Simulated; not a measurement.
# SiH2Br (doublet): trial inputs and their diagnosis at distance Br1–H2 along a hydrogen transfer = 1.536 Å

2 inputs are run for SiH2Br (doublet) as typed; the log has to tell whether the result can be used and what must change.

Computed with an electronic-structure code, Gaussian basis. Level: the settings change from run to run.

### Step 1. The geometry

The geometry derives from fragments relaxed apart (PBE0/def2-TZVP) and kept rigid, so it is no stationary point. A hydrogen atom is moved between rigid fragments. No spin-orbit coupling is included. The filled d shell of Br counts as core when cores are frozen.

4 atoms, charge 0, spin multiplicity 2.

Atoms are counted from 1 here; the program's logs count them from 0.

Bond lengths: Br1–H2 1.536 Å, Si3–H4 1.532 Å.

### Step 2. Attempt 1

Contents of in.yaml:

```yaml
crystal:
  periodic: [false, false, false]
  atoms:
    - {symbol: Br, position_ang: [-2.318109, 0.369878, 0.000000]}
    - {symbol: H, position_ang: [-0.782109, 0.369878, 0.000000]}
    - {symbol: Si, position_ang: [1.351891, 0.369878, 0.000000]}
    - {symbol: H, position_ang: [1.748326, -1.109635, 0.000000]}
basis:
  gaussian: {orbitals: cc-pVDZ}
magnetization: {spin_polarized: false, initial_magnetization: 1}
hamiltonian: {xc: r2scan}
correlation: {active_space: {window: {electrons: 3, orbitals: 3}}}
scf: {lower_state_search: off}
```

Launch:

```sh
$ dft run in.yaml --threads 1 --pin off --events-out ev --progress --plain --max-ram 2393MiB
```

Output:

```text
Error: invalid value for `correlation.active_space`: it starts from restricted Hartree–Fock orbitals; set hamiltonian.xc: hf without magnetization.spin_polarized
```

Run time: 0.03 s. Hardware: 1 thread of Arm Neoverse V1, shared host.

**Diagnosis.** The run was refused. An active space is asked on a functional's orbitals. Cure: start from Hartree-Fock.

### Step 3. Attempt 2

Contents of in.yaml:

```yaml
crystal:
  periodic: [false, false, false]
  atoms:
    - {symbol: Br, position_ang: [-2.318109, 0.369878, 0.000000]}
    - {symbol: H, position_ang: [-0.782109, 0.369878, 0.000000]}
    - {symbol: Si, position_ang: [1.351891, 0.369878, 0.000000]}
    - {symbol: H, position_ang: [1.748326, -1.109635, 0.000000]}
basis:
  gaussian: {orbitals: cc-pVDZ}
magnetization: {spin_polarized: false, initial_magnetization: 1}
correlation: {method: qcisd_t, electrons: outside_noble_gas}
accuracy: high
scf: {lower_state_search: light}
output: {forces: true}
```

Launched as before.

Output:

```text
Error: YAML parse error: error: line 11 column 23: unknown variant `qcisd_t`, expected one of mp2, rpa, ccsd, ccsd_t, bccd, bccd_t, ccsdt, ccsdt_q, ccsdt_q_b, ccsdtq, fci, sc_nevpt2, fic_nevpt4_sd, fic_mrcisd_q, fic_mrcisd_q_relaxed
  --> <input>:11:23
   |
 9 |   gaussian: {orbitals: cc-pVDZ}
10 | magnetization: {spin_polarized: false, initial_magnetization: 1}
11 | correlation: {method: qcisd_t, electrons: outside_noble_gas}
   |                       ^ unknown variant `qcisd_t`, expected one of mp2, rpa, ccsd, ccsd_t, bccd, bccd_t, ccsdt, ccsdt_q, ccsdt_q_b, ccsdtq, fci, sc_nevpt2, fic_nevpt4_sd, fic_mrcisd_q, fic_mrcisd_q_relaxed
12 | accuracy: high
13 | scf: {lower_state_search: light}
   |
```

It took 0.03 s on 1 thread of Arm Neoverse V1, shared host.

Diagnosis: The run was refused. The method's name isn't one that the program knows. To mend it, name one from the list in the message.

### Step 4. How the runs ended

| attempt | level | ended | cause | time |
| --- | --- | --- | --- | --- |
| 1 | CASSCF(3,3)/cc-pVDZ | refused | an active space is asked on a functional's orbitals | 0.03 s |
| 2 | 'qcisd_t'/cc-pVDZ | refused | the method's name isn't one that the program knows | 0.03 s |

2 refused.
